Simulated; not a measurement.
# Li3C4: a trial structure relaxed, part 2 of 4

The task: take a trial cell of Li3C4 to zero force and stress.

DFT PBE, scalar-relativistic, plane waves, PAW. Earlier steps stand in the parts before.

## (4) Coarse relaxation

File input.yaml:

```yaml
crystal:
  lattice:
    - [3.75563028, 0.0, 0.0]
    - [-1.87781514, 3.25247123, 0.0]
    - [0.0, 0.0, 5.98019978]
  atoms:
    - { symbol: Li, position: [0.66666667, 0.33333333, 0.5] }
    - { symbol: Li, position: [0.33333333, 0.66666667, 0.5] }
    - { symbol: Li, position: [0.0, 0.0, 0.5] }
    - { symbol: C, position: [0.66666667, 0.33333333, 0.23251355] }
    - { symbol: C, position: [0.66666667, 0.33333333, 0.76748645] }
    - { symbol: C, position: [0.66666667, 0.33333333, 0.0] }
    - { symbol: C, position: [0.0, 0.0, 0.0] }
basis:
  ecutwfc: 420
kpoints:
  mp_grid: { grid: [6, 6, 4] }
hamiltonian:
  xc: pbe
scf:
  occupations: { method: gaussian, width: 0.1 }
  lower_state_search: "off"
output:
  forces: true
  stress: true
  eigenvalues: true
relax:
  adjacent_minimum: "off"
  f_tol: 0.04
  max_steps: 70
  cell: { stress_tol: 0.4 }
```

The run is started by

```
$ dft run input.yaml --threads 1 --pin off --max-ram 2560MiB --backend cpu --events-out ev --progress --plain --runs-dir out
```

Standard output:

```text
Warning: RAYON_NUM_THREADS=1 ignored (pool sized by the plan → 1); use --threads N
Engine: dft, aarch64-unknown-linux-gnu
Pseudopotentials: kind: paw
Pseudopotential: Li, paw, valence charge 3, recommended cutoff 420 eV (normal), Li.paw
Pseudopotential: C, paw, valence charge 4, recommended cutoff 420 eV (normal), C.paw
Functional definition: PBE
  parameter kappa = 0.804
  parameter beta = 0.06672455060314922
  exchange = pbe_x(kappa = kappa, mu = beta*pi^2/3)
  correlation = pbe_c(beta = beta)
Crystal: 7 atoms, lattice volume = 73.049 Å³
Basis set: ecut = 420 eV, 1411 PW (Γ), exchange–correlation on 54×54×80 points (8 copies of the dense FFT grid, shifted against one another)
Bands: 20, of which v1, the nominal top of the filled ones, is band 13 counted from 1 (12 counted from 0)
Symmetry: 12 space group operations
Space group: P-6m2 (ITA 187), of the structure as read, at distance tolerance 4.2e-5 Å
k-points: 21 of 144 (time reversal used)
Non-local potential: Li, projectors of the file, l = 0: 3, l = 1: 2, l = 2: 1
Non-local potential: C, projectors of the file, l = 0: 2, l = 1: 2, l = 2: 1
PAW form: soft (Blöchl's): semilocal exchange-correlation on the pseudo side does not see the compensation charge
PAW one-centre angular grid: Li, 110 points (default); XC on 64 Gauss nodes
PAW one-centre angular grid: C, 110 points (default); XC on 64 Gauss nodes
Initial density: superposition of atomic densities (neutral atoms: chi_scale 0, normalization atom), corrected by the library's trained network
Initial wavefunctions: pseudopotential atomic-orbital guess
Functional: x = pbe(κ = 0.804, μ = 0.2195149727645171), c = pbe(β = 0.06672455060314922)
SCF iter   1: F=—  HF=-1604.708162 eV  |F-HF|=—  |Δ(HF+E_count)|=         —  Δρ=1.99e-2  dr2=1.24e0  ethr=1.77e-3  ⟨swp⟩=5.4  Hψ=2126  notcnv=0
preconditioner: auto → Kerker (q_TF=auto, 2.282 Å⁻¹)  [metal: Δε(μ)=0.032 eV  Ē_g=9.460 eV  σ=0.100 eV  W_gap=0.17  n_scr=22 (ndim 8)  ℏωp=18.9 eV  f_vac=0.000  D(μ)=4.03/eV (n_scr^D=36)]
SCF iter   2: F=—  HF=-1604.580518 eV  |F-HF|=—  |Δ(HF+E_count)|=   1.28e-1  Δρ=1.06e-2  dr2=4.45e-1  ethr=1.77e-3  ⟨swp⟩=1.0  Hψ=588  notcnv=0  defer=1
SCF iter   3: F=—  HF=-1604.513285 eV  |F-HF|=—  |Δ(HF+E_count)|=   6.72e-2  Δρ=2.47e-3  dr2=7.50e-3  ethr=1.77e-3  ⟨swp⟩=2.2  Hψ=517  notcnv=0  defer=1
SCF iter   4: F=—  HF=-1604.511767 eV  |F-HF|=—  |Δ(HF+E_count)|=   1.52e-3  Δρ=8.28e-4  dr2=2.26e-3  ethr=3.00e-5  ⟨swp⟩=2.0  Hψ=716  notcnv=0  defer=43
SCF iter   5: F=—  HF=-1604.511700 eV  |F-HF|=—  |Δ(HF+E_count)|=   6.77e-5  Δρ=2.86e-4  dr2=9.62e-5  ethr=9.03e-6  ⟨swp⟩=2.6  Hψ=551  notcnv=0  defer=43
SCF iter   6: F=—  HF=-1604.511904 eV  |F-HF|=—  |Δ(HF+E_count)|=   2.05e-4  Δρ=8.53e-5  dr2=9.48e-6  ethr=3.85e-7  ⟨swp⟩=2.1  Hψ=540  notcnv=0  defer=45
SCF iter   7: F=—  HF=-1604.511917 eV  |F-HF|=—  |Δ(HF+E_count)|=   1.26e-5  Δρ=2.13e-5  dr2=4.12e-7  ethr=3.79e-8  ⟨swp⟩=2.0  Hψ=565  notcnv=0  defer=45
SCF iter   8: F=-1604.511918 eV  HF=-1604.511918 eV  |F-HF|=5.46e-9  |Δ(HF+E_count)|=   9.18e-7  Δρ=5.48e-6  dr2=3.93e-8  ethr=4.00e-10  ⟨swp⟩=9.3  Hψ=1990  notcnv=0
SCF 1 converged in 8 iterations: F = -1604.511918 eV  dr2 = 3.93e-8
relax step   1: F+E_penalty+E_count = -1604.51191797 eV  Δ(F+E_penalty+E_count) = +0.000e0 eV  max|allowed force component| = 3.504e0 eV/Å  Δτ_max = 0.0000 Å  P = +5.742 GPa  Ω = 73.049 Å³  (8 SCF iters, dr2 threshold 1.00e-7 eV, accepted)
Crystal: 7 atoms, lattice volume = 77.686 Å³
Basis set: ecut = 420 eV, 1509 PW (Γ), exchange–correlation on 54×54×80 points (8 copies of the dense FFT grid, shifted against one another)
Initial density: handed on by an earlier stage of this run
Initial wavefunctions: those handed on with the density
SCF iter   1: F=—  HF=-1605.038347 eV  |F-HF|=—  |Δ(HF+E_count)|=         —  Δρ=1.60e-2  dr2=9.59e-1  ethr=3.10e-3  ⟨swp⟩=6.5  Hψ=1832  notcnv=0
preconditioner: auto → LDOS  [metal: Δε(μ)=0.039 eV  Ē_g=9.449 eV  σ=0.100 eV  W_gap=0.22  n_scr=22 (ndim 8)  ℏωp=18.4 eV  f_vac=0.013  D(μ)=5.42/eV (n_scr^D=54)  β→1.0]
SCF iter   2: F=—  HF=-1604.914537 eV  |F-HF|=—  |Δ(HF+E_count)|=   1.24e-1  Δρ=8.49e-3  dr2=1.11e-1  ethr=3.10e-3  ⟨swp⟩=1.5  Hψ=611  notcnv=0  defer=26
preconditioner: auto → Kerker (q_TF=auto, 2.259 Å⁻¹)  [metal: Δε(μ)=0.045 eV  Ē_g=9.354 eV  σ=0.100 eV  W_gap=0.25  n_scr=22 (ndim 8)  ℏωp=18.4 eV  f_vac=0.009  D(μ)=5.16/eV (n_scr^D=54)  β→0.5]
SCF iter   3: F=—  HF=-1604.910531 eV  |F-HF|=—  |Δ(HF+E_count)|=   4.01e-3  Δρ=6.90e-3  dr2=5.68e-2  ethr=4.43e-4  ⟨swp⟩=2.0  Hψ=586  notcnv=0  defer=37
SCF iter   4: F=—  HF=-1604.903811 eV  |F-HF|=—  |Δ(HF+E_count)|=   6.72e-3  Δρ=2.33e-3  dr2=5.85e-3  ethr=2.27e-4  ⟨swp⟩=1.0  Hψ=430  notcnv=0  defer=37
SCF iter   5: F=—  HF=-1604.903175 eV  |F-HF|=—  |Δ(HF+E_count)|=   6.36e-4  Δρ=6.12e-4  dr2=4.57e-4  ethr=2.34e-5  ⟨swp⟩=1.9  Hψ=473  notcnv=0  defer=37
SCF iter   6: F=—  HF=-1604.903237 eV  |F-HF|=—  |Δ(HF+E_count)|=   6.16e-5  Δρ=1.71e-4  dr2=4.54e-5  ethr=1.83e-6  ⟨swp⟩=2.0  Hψ=567  notcnv=0  defer=36
SCF iter   7: F=—  HF=-1604.903270 eV  |F-HF|=—  |Δ(HF+E_count)|=   3.29e-5  Δρ=1.15e-4  dr2=1.23e-5  ethr=1.81e-7  ⟨swp⟩=2.0  Hψ=544  notcnv=0  defer=36
SCF iter   8: F=-1604.903274 eV  HF=-1604.903273 eV  |F-HF|=1.49e-7  |Δ(HF+E_count)|=   3.74e-6  Δρ=1.18e-5  dr2=1.02e-7  ethr=2.80e-9  ⟨swp⟩=7.7  Hψ=2094  notcnv=0
SCF 2 converged in 8 iterations: F = -1604.903274 eV  dr2 = 1.02e-7
relax step   2: F+E_penalty+E_count = -1604.90327362 eV  Δ(F+E_penalty+E_count) = -3.914e-1 eV  max|allowed force component| = 1.810e0 eV/Å  Δτ_max = 0.0365 Å  P = +4.111 GPa  Ω = 77.686 Å³  energy of the carried Pulay correction = -6.739e-3 eV  (8 SCF iters, dr2 threshold 7.00e-7 eV, accepted)
Crystal: 7 atoms, lattice volume = 85.837 Å³
Basis set: ecut = 420 eV, 1689 PW (Γ), exchange–correlation on 54×54×80 points (8 copies of the dense FFT grid, shifted against one another)
SCF iter   1: F=—  HF=-1605.533102 eV  |F-HF|=—  |Δ(HF+E_count)|=         —  Δρ=3.33e-2  dr2=3.63e0  ethr=3.10e-3  ⟨swp⟩=5.7  Hψ=1922  notcnv=0
preconditioner: auto → LDOS  [metal: Δε(μ)=0.003 eV  Ē_g=9.179 eV  σ=0.100 eV  W_gap=0.02  n_scr=22 (ndim 8)  ℏωp=17.5 eV  f_vac=0.024  D(μ)=6.73/eV (n_scr^D=96)  β→1.0]
SCF iter   2: F=—  HF=-1605.158463 eV  |F-HF|=—  |Δ(HF+E_count)|=   3.75e-1  Δρ=1.20e-2  dr2=1.83e-1  ethr=3.10e-3  ⟨swp⟩=2.0  Hψ=773  notcnv=0  defer=35
SCF iter   3: F=—  HF=-1605.162509 eV  |F-HF|=—  |Δ(HF+E_count)|=   4.05e-3  Δρ=5.94e-3  dr2=6.08e-2  ethr=7.31e-4  ⟨swp⟩=2.5  Hψ=602  notcnv=0  defer=35
SCF iter   4: F=—  HF=-1605.156728 eV  |F-HF|=—  |Δ(HF+E_count)|=   5.78e-3  Δρ=1.72e-3  dr2=3.58e-3  ethr=2.43e-4  ⟨swp⟩=2.3  Hψ=533  notcnv=0  defer=35
SCF iter   5: F=—  HF=-1605.156444 eV  |F-HF|=—  |Δ(HF+E_count)|=   2.85e-4  Δρ=4.25e-4  dr2=1.70e-4  ethr=1.43e-5  ⟨swp⟩=2.4  Hψ=538  notcnv=0  defer=35
SCF iter   6: F=—  HF=-1605.156407 eV  |F-HF|=—  |Δ(HF+E_count)|=   3.72e-5  Δρ=1.38e-4  dr2=2.03e-5  ethr=6.78e-7  ⟨swp⟩=2.4  Hψ=604  notcnv=0  defer=35
SCF iter   7: F=—  HF=-1605.156410 eV  |F-HF|=—  |Δ(HF+E_count)|=   3.65e-6  Δρ=5.53e-5  dr2=3.53e-6  ethr=8.14e-8  ⟨swp⟩=2.4  Hψ=567  notcnv=0  defer=35
SCF iter   8: F=-1605.156411 eV  HF=-1605.156411 eV  |F-HF|=5.90e-9  |Δ(HF+E_count)|=   2.36e-7  Δρ=9.25e-6  dr2=9.49e-8  ethr=2.80e-9  ⟨swp⟩=8.8  Hψ=1973  notcnv=0
SCF 3 converged in 8 iterations: F = -1605.156411 eV  dr2 = 9.49e-8
relax step   3: F+E_penalty+E_count = -1605.15641058 eV  Δ(F+E_penalty+E_count) = -2.531e-1 eV  max|allowed force component| = 8.059e-2 eV/Å  Δτ_max = 0.0400 Å  P = +1.729 GPa  Ω = 85.837 Å³  energy of the carried Pulay correction = -1.763e-2 eV  (8 SCF iters, dr2 threshold 7.00e-7 eV, accepted)
[... 12 lines left out ...]
relax step   4: F+E_penalty+E_count = -1605.18062376 eV  Δ(F+E_penalty+E_count) = -2.421e-2 eV  max|allowed force component| = 3.149e-1 eV/Å  Δτ_max = 0.0037 Å  P = -0.315 GPa  Ω = 90.680 Å³  energy of the carried Pulay correction = -2.360e-2 eV  (8 SCF iters, dr2 threshold 7.00e-7 eV, accepted)
[... 11 lines left out ...]
relax step   5: F+E_penalty+E_count = -1605.18151559 eV  Δ(F+E_penalty+E_count) = -8.918e-4 eV  max|allowed force component| = 1.485e-1 eV/Å  Δτ_max = 0.0064 Å  P = +0.178 GPa  Ω = 90.938 Å³  energy of the carried Pulay correction = -2.391e-2 eV  (6 SCF iters, dr2 threshold 7.00e-7 eV, accepted)
[... 9 lines left out ...]
relax step   6: F+E_penalty+E_count = -1605.18193934 eV  Δ(F+E_penalty+E_count) = -4.237e-4 eV  max|allowed force component| = 1.444e-3 eV/Å  Δτ_max = 0.0020 Å  P = +0.002 GPa  Ω = 90.874 Å³  energy of the carried Pulay correction = -2.383e-2 eV  (5 SCF iters, dr2 threshold 7.00e-7 eV, accepted)
[... 12 lines left out ...]
relax step   7: F+E_penalty+E_count = -1605.26240668 eV  Δ(F+E_penalty+E_count) = -8.047e-2 eV  max|allowed force component| = 1.680e-2 eV/Å  Δτ_max = 0.0000 Å  P = +0.943 GPa  Ω = 90.874 Å³  stress off target by 1.21e0 GPa  SCF on the basis re-selected at this cell (its energy is not comparable with the rows above)  (7 SCF iters)
[... 14 lines left out ...]
relax step   8: F+E_penalty+E_count = -1605.27268535 eV  Δ(F+E_penalty+E_count) = -1.028e-2 eV  max|allowed force component| = 8.352e-3 eV/Å  Δτ_max = 0.0039 Å  P = +0.276 GPa  Ω = 94.202 Å³  energy of the carried Pulay correction = -4.958e-3 eV  (8 SCF iters, dr2 threshold 7.00e-7 eV, accepted)
iter 1 solved again at ethr=7.79e-7 eV; its pass at ethr=3.10e-3 eV (dr2=1.95e-4 eV) is discarded
SCF iter   1: F=—  HF=-1605.277839 eV  |F-HF|=—  |Δ(HF+E_count)|=         —  Δρ=1.66e-4  dr2=4.54e-6  ethr=7.79e-7  ⟨swp⟩=3.0  Hψ=3015  notcnv=0
preconditioner: auto → LDOS  [metal: Δε(μ)=0.025 eV  Ē_g=8.650 eV  σ=0.100 eV  W_gap=0.14  n_scr=22 (ndim 8)  ℏωp=16.7 eV  f_vac=0.019  D(μ)=7.04/eV (n_scr^D=96)  β→1.0]
SCF iter   2: F=—  HF=-1605.277992 eV  |F-HF|=—  |Δ(HF+E_count)|=   1.52e-4  Δρ=2.16e-5  dr2=5.80e-7  ethr=1.82e-8  ⟨swp⟩=2.0  Hψ=649  notcnv=0
SCF iter   3: F=—  HF=-1605.277994 eV  |F-HF|=—  |Δ(HF+E_count)|=   1.89e-6  Δρ=7.66e-6  dr2=6.67e-8  ethr=2.32e-9  ⟨swp⟩=2.1  Hψ=549  notcnv=0
SCF iter   4: F=—  HF=-1605.277994 eV  |F-HF|=—  |Δ(HF+E_count)|=   1.53e-9  Δρ=4.57e-6  dr2=2.98e-8  ethr=2.67e-10  ⟨swp⟩=2.0  Hψ=575  notcnv=0
SCF iter   5: F=-1605.277994 eV  HF=-1605.277994 eV  |F-HF|=2.76e-9  |Δ(HF+E_count)|=   3.83e-9  Δρ=1.69e-6  dr2=4.33e-9  ethr=1.79e-11  ⟨swp⟩=2.9  Hψ=1418  notcnv=0
SCF 9 converged in 5 iterations: F = -1605.277994 eV  dr2 = 4.33e-9
relax step   9: F+E_penalty+E_count = -1605.27799352 eV  Δ(F+E_penalty+E_count) = -5.308e-3 eV  max|allowed force component| = 9.529e-3 eV/Å  Δτ_max = 0.0000 Å  P = +0.290 GPa  Ω = 94.202 Å³  stress off target by 3.34e-1 GPa  SCF on the basis re-selected at this cell (its energy is not comparable with the rows above)  (5 SCF iters)
basis re-selected at this cell: Δ(F+E_penalty+E_count) = -5.308e-3 eV, ΔP = +0.014 GPa vs the last step (what re-selecting the basis moved, of the pressure what is left beyond the Pulay correction that the steps carried, after the strain that the cell walked since its last selection, with what the two solves' SCF thresholds leave and, on support functions, any second-order correction that the steps lacked; it is no measure of the basis error at this ecutwfc). This SCF's stress stands 3.34e-1 GPa from its target on what of the cell is left free (relax.cell.stress_tol is 4.00e-1 GPa) and its largest allowed force component is 9.53e-3 eV/Å (relax.f_tol is 4.00e-2 eV/Å): within both
SCF converged after 5 iterations
Free energy (F): -1605.277994 eV
Harris-Foulkes:  -1605.277994 eV  (|F-HF|=2.76e-9)
Internal energy: -1605.242807 eV  (E = F + TS)
E sigma→0 (E₀):  -1605.260400 eV
Entropy (-TS):   -0.035187 eV (-5.027 meV/atom)
Fermi energy:    2.896723 eV
--- Per-component energies (eV) ---
  E_band       = -323.372095
  E_kinetic    = 394.509179
  E_local      = -977.999659  (includes V_loc(G=0)·N_el)
  E_nonlocal   = 14.015733
  E_hartree    = 286.308594
  E_xc         = -214.953637
  E_vxc        = -266.707532  (∫ρ·V_xc dr)
  E_paw        = -456.356424  (= ΣΔE_a)
  E_vpaw       = -59.806792  (= ΣTr[D̂ρ^β])
  E_aug_tail   = 0.000037  (compensation charges beyond the density's cutoff)
  E_ewald      = -650.766630
  E_smearing   = -0.035187  (= −TS)
  E_closure    = -0.000000  (closes the sum)
  Σ components = -1605.277994   (vs F -1605.277994, Δ=0.00e0)
--- Forces (eV/Å), atoms counted from 1 ---
  atom   1  Li     0.00000000     0.00000000     0.00000000
  atom   2  Li    -0.00000000     0.00000000     0.00000000
  atom   3  Li    -0.00000000    -0.00000000     0.00000000
  atom   4  C      0.00000000     0.00000000    -0.00952928
  atom   5  C      0.00000000     0.00000000     0.00952928
  atom   6  C      0.00000000    -0.00000000     0.00000000
  atom   7  C     -0.00000000     0.00000000     0.00000000
  max |Σ_I F_I| component: 1.85e-16 eV/Å
--- Stress (GPa, compression-positive) ---
        0.334288       0.000000       0.000000
        0.000000       0.334288       0.000000
        0.000000       0.000000       0.200487
  P = ⅓ Tr σ = 0.2897 GPa (2.897 kbar)
--- Band table (eV; the first three rows and the last of 21) ---
  k-point 0: bands = ["-44.9501", "-44.7962", "-41.7216", "-12.6238", "-9.2868", "-5.5348", "-2.6043", "-1.5841", "-1.4935", "-1.4935", "2.3638", "3.0848", "3.0848", "3.1146", "3.1146", "4.8018", "5.9761", "5.9761", "6.8891", "6.8891"]
  k-point 1: bands = ["-44.9501", "-44.7962", "-41.7216", "-12.6276", "-9.2740", "-5.5358", "-2.5670", "-1.6972", "-1.4533", "-1.4533", "2.4428", "2.6679", "2.6679", "3.1817", "3.1817", "5.0398", "6.7391", "6.7391", "6.9289", "6.9289"]
  k-point 2: bands = ["-44.9501", "-44.7962", "-41.7216", "-12.6315", "-9.2615", "-5.5370", "-2.5166", "-1.8222", "-1.4113", "-1.4113", "2.3738", "2.3738", "2.5242", "3.2062", "3.2062", "5.3378", "6.6943", "6.6943", "7.0392", "8.4285"]
  k-point 20: bands = ["-44.9350", "-44.8100", "-41.7231", "-12.3324", "-9.1321", "-6.7017", "-2.4117", "-2.1489", "-1.1273", "-0.0846", "0.1153", "0.7427", "2.8701", "3.6888", "4.3710", "6.1399", "6.2284", "6.3011", "6.3091", "6.4913"]
--- Relaxed structure (7 steps of the walk, 7 accepted, 2 SCFs on fresh bases) ---
  F+E_penalty+E_count = -1605.27799352 eV   max|allowed force component| = 9.529e-3 eV/Å   (the final SCF, on the basis selected at the relaxed cell)
  cell:  # Å, volume = 94.2025 Å³
    - [4.231968980118707, 7.382577868442353e-33, 0.0]
    - [-2.1159844900593536, 3.6649926448105226, 0.0]
    - [0.0, 0.0, 6.073608175772899]
  atoms:
    - { symbol: Li, position: [0.6666666666666665, 0.33333333333333337, 0.5] }
    - { symbol: Li, position: [0.3333333333333333, 0.6666666666666667, 0.5] }
    - { symbol: Li, position: [-3.134303104890148e-17, 2.643388161747331e-17, 0.5] }
    - { symbol: C, position: [0.6666666666666665, 0.33333333333333337, 0.2176976502632438] }
    - { symbol: C, position: [0.6666666666666665, 0.33333333333333337, 0.7823023497367563] }
    - { symbol: C, position: [0.6666666666666665, 0.33333333333333337, -2.071984620430675e-20] }
    - { symbol: C, position: [-3.134303104890149e-17, 2.64338816174733e-17, -2.071984620430675e-20] }
```

Run time: 25 s. Hardware: 1 thread of Arm Neoverse V2, shared host; peak memory 0.32 GiB.

Relaxation path:

| step | energy from step 1 (eV/cell) | largest force component (eV/Å) | pressure (GPa) | volume (Å³) |
| --- | --- | --- | --- | --- |
| 1 | 0.0000 | 3.5037 | 5.74 | 73.05 |
| 2 | -0.3914 | 1.8097 | 4.11 | 77.69 |
| 3 | -0.6445 | 0.0806 | 1.73 | 85.84 |
| 4 | -0.6687 | 0.3149 | -0.31 | 90.68 |
| 5 | -0.6696 | 0.1485 | 0.18 | 90.94 |
| 6 | -0.6700 | 0.0014 | 0.00 | 90.87 |
| 7 | -0.7505 | 0.0168 | 0.94 | 90.87 |
| 8 | -0.7608 | 0.0084 | 0.28 | 94.20 |
| 9 | -0.7661 | 0.0095 | 0.29 | 94.20 |

Step 1 is the start. Steps 7, 9 each repeat the geometry before them on a plane-wave basis chosen anew, so the energy can jump there without any move.

|  | before | after | change |
| --- | --- | --- | --- |
| a (Å) | 3.756 | 4.232 | +12.7 % |
| b (Å) | 3.756 | 4.232 | +12.7 % |
| c (Å) | 5.980 | 6.074 | +1.6 % |
| volume (Å³/atom) | 10.44 | 13.46 | +29.0 % |
| shortest distance (Å) | 1.390 | 1.322 | -4.9 % |
| space group (0.01 Å) | P-6m2 | P-6m2 | same |

The run keeps the 12 symmetry operations of the start, so it could not have lowered the symmetry.

## (5) Spin check on a coarse mesh

File input.yaml:

```yaml
crystal:
  lattice:
    - [4.2319689801, 0.0, 0.0]
    - [-2.1159844901, 3.6649926448, 0.0]
    - [0.0, 0.0, 6.0736081758]
  atoms:
    - { symbol: Li, position: [0.6666666667, 0.3333333333, 0.5] }
    - { symbol: Li, position: [0.3333333333, 0.6666666667, 0.5] }
    - { symbol: Li, position: [0.0, 0.0, 0.5] }
    - { symbol: C, position: [0.6666666667, 0.3333333333, 0.2176976503], spin: 1.0 }
    - { symbol: C, position: [0.6666666667, 0.3333333333, 0.7823023497], spin: 1.0 }
    - { symbol: C, position: [0.6666666667, 0.3333333333, 0.0], spin: 1.0 }
    - { symbol: C, position: [0.0, 0.0, 0.0], spin: 1.0 }
basis:
  ecutwfc: 420
kpoints:
  mp_grid: { grid: [6, 6, 4] }
hamiltonian:
  xc: pbe
scf:
  occupations: { method: gaussian, width: 0.1 }
  lower_state_search: "off"
output:
  forces: true
  stress: true
  eigenvalues: true
  populations: true
magnetization:
  spin_polarized: true
```

The run is started by

```
$ dft run input.yaml --threads 1 --pin off --max-ram 2560MiB --backend cpu --events-out ev --progress --plain --runs-dir out
```

Standard output, shortened:

```text
[...]
SCF converged after 21 iterations
Magnetization: 0.9777 μB (12.9889 up, 12.0111 down)
Absolute magnetization: 1.3378 μB (∫|ρ↑−ρ↓|, with the PAW one-centre terms)
Spin contamination: 0.1233 ħ² per cell (⟨S²⟩ above its minimum at these occupations)
[...]
Free energy (F): -1605.457316 eV
[...]
E sigma→0 (E₀):  -1605.451574 eV
Entropy (-TS):   -0.011483 eV (-1.640 meV/atom)
Fermi energy:    2.839532 eV
[...]
  P = ⅓ Tr σ = 0.6460 GPa (6.460 kbar)
--- Band table (eV; the first three rows and the last of 42) ---
[... band rows left out ...]
[...]
--- Löwdin populations: 7 sites ---
  site symbol       q [e]    m [muB]
     0     Li      2.4236     0.0049
     1     Li      2.4300     0.0371
     2     Li      2.3754     0.0053
     3      C      4.6877    -0.0786
     4      C      4.6877    -0.0786
     5      C      3.8608    -0.0508
     6      C      4.1098     1.1163
  spilling = 0.016997 (of n_electrons = 25.000000)
```

It took 15 s on 1 thread of Arm Neoverse V2, shared host; peak memory 0.34 GiB.

By site:

| atom | moment in the atom's sphere (μB) | Löwdin electrons |
| --- | --- | --- |
| Li1 | 0.00 | 2.42 |
| Li2 | 0.01 | 2.43 |
| Li3 | 0.01 | 2.38 |
| C4 | -0.02 | 4.69 |
| C5 | -0.02 | 4.69 |
| C6 | -0.02 | 3.86 |
| C7 | 0.84 | 4.11 |

The Löwdin counts miss 0.43 of the 25 electrons, which the atomic orbitals do not span, so they are no charges.

The same cell is solved with trial moments on C. The largest site moment that stays is 0.84 μB and the cell's total 0.98 μB. The workflow keeps spin only above 0.25 μB on a site, so spin is kept from here on.

(Part 2 of 4 ends here.)
